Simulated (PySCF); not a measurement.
# RbLi (SMILES [Li][Rb]): M06-2X/def2-TZVPP (core potential)

Aim: the energy change on altering one bond length of RbLi at M06-2X/def2-TZVPP (core potential), from 2 runs. Input form: a Python script.

The results are computed with PySCF 2.14.0.

2 further runs of the same task are left out: 2 set aside as unsound or not needed.

## Step 1: Starting point

The species is RbLi (2 atoms), meant as a singlet with charge 0. As SMILES, `[Li][Rb]`. The shape comes from GFN2-xTB, which is rough for such elements, and wasn't checked as a minimum.

Bond lengths: Li1–Rb2 3.150 Å.

## Step 2: A single-point energy at M06-2X/def2-TZVPP (core potential)

The input, input.py:

```python
from pyscf import gto, dft

mol = gto.M(
    atom='Li 0.000000 0.000000 0.000000; Rb 0.000000 0.000000 3.150370',
    ecp={'Rb': 'def2-svp'},
    verbose=3,
    max_memory=1860,
    spin=0,
    basis='def2-tzvpp',
    charge=0,
)

ks = dft.RKS(mol)
ks.xc = 'm06-2x'
ks.conv_tol = 1e-10
ks.grids.level = 5
ks.kernel()
if not ks.converged:
    ks = ks.newton().run(ks.mo_coeff, ks.mo_occ)

e_tot = ks.e_tot
print('E = %.10f Eh' % e_tot)
```

The run is started by

```sh
$ OMP_NUM_THREADS=1 python input.py
```

Standard output:

```text
converged SCF energy = -31.5321030436133
E = -31.5321030436 Eh
```

Wall time 11 s (1 thread of Intel Xeon at 2.50GHz (Skylake/Cascade Lake), shared host); peak memory 0.31 GiB.

## Step 3: The distorted shape at the same level

The input, input.py:

```python
from pyscf import gto, dft

system = gto.M(
    atom=[
    ('Li', (0.000000, 0.000000, -0.472530)),
    ('Rb', (0.000000, 0.000000, 3.150370)),
],
    basis='def2-tzvpp',
    ecp={'Rb': 'def2-svp'},
    verbose=3,
    max_memory=1860,
)

mf = dft.RKS(system, xc='m06-2x')
mf.grids.level = 5
mf.conv_tol = 1e-10
mf.kernel()
if not mf.converged:
    mf = mf.newton().run(mf.mo_coeff, mf.mo_occ)

energy = mf.e_tot
print('E(%s) = %.9f' % ('M06-2X', energy))
```

The run is started by

```sh
$ OMP_NUM_THREADS=1 python input.py
```

Standard output:

```text
converged SCF energy = -31.5330961868027
E(M06-2X) = -31.533096187
```

Run time: 11 s. Hardware: 1 thread of Intel Xeon at 2.50GHz (Skylake/Cascade Lake), shared host; peak memory 0.31 GiB.

## Step 4: Outcome

Level: M06-2X/def2-TZVPP (core potential).

```
                                                           quantity         value
                                          first shape: total energy  -31.53210 Eh
                                         first shape: dipole moment        2.22 D
                                           first shape: HOMO energy      -3.86 eV
                                           first shape: LUMO energy      -0.96 eV
                                         first shape: HOMO–LUMO gap       2.90 eV
                                      distorted shape: total energy  -31.53310 Eh
                                     distorted shape: dipole moment        2.76 D
                                       distorted shape: HOMO energy      -3.69 eV
                                       distorted shape: LUMO energy      -1.04 eV
                                     distorted shape: HOMO–LUMO gap       2.66 eV
energy change with the Li1–Rb2 bond stretched from 3.150 to 3.623 Å     -0.027 eV
```

In words: With the Li1–Rb2 bond stretched from 3.150 to 3.623 Å the energy falls by 0.03 eV (2.6 kJ/mol). The first shape isn't relaxed at this level, so the change isn't measured from a minimum.
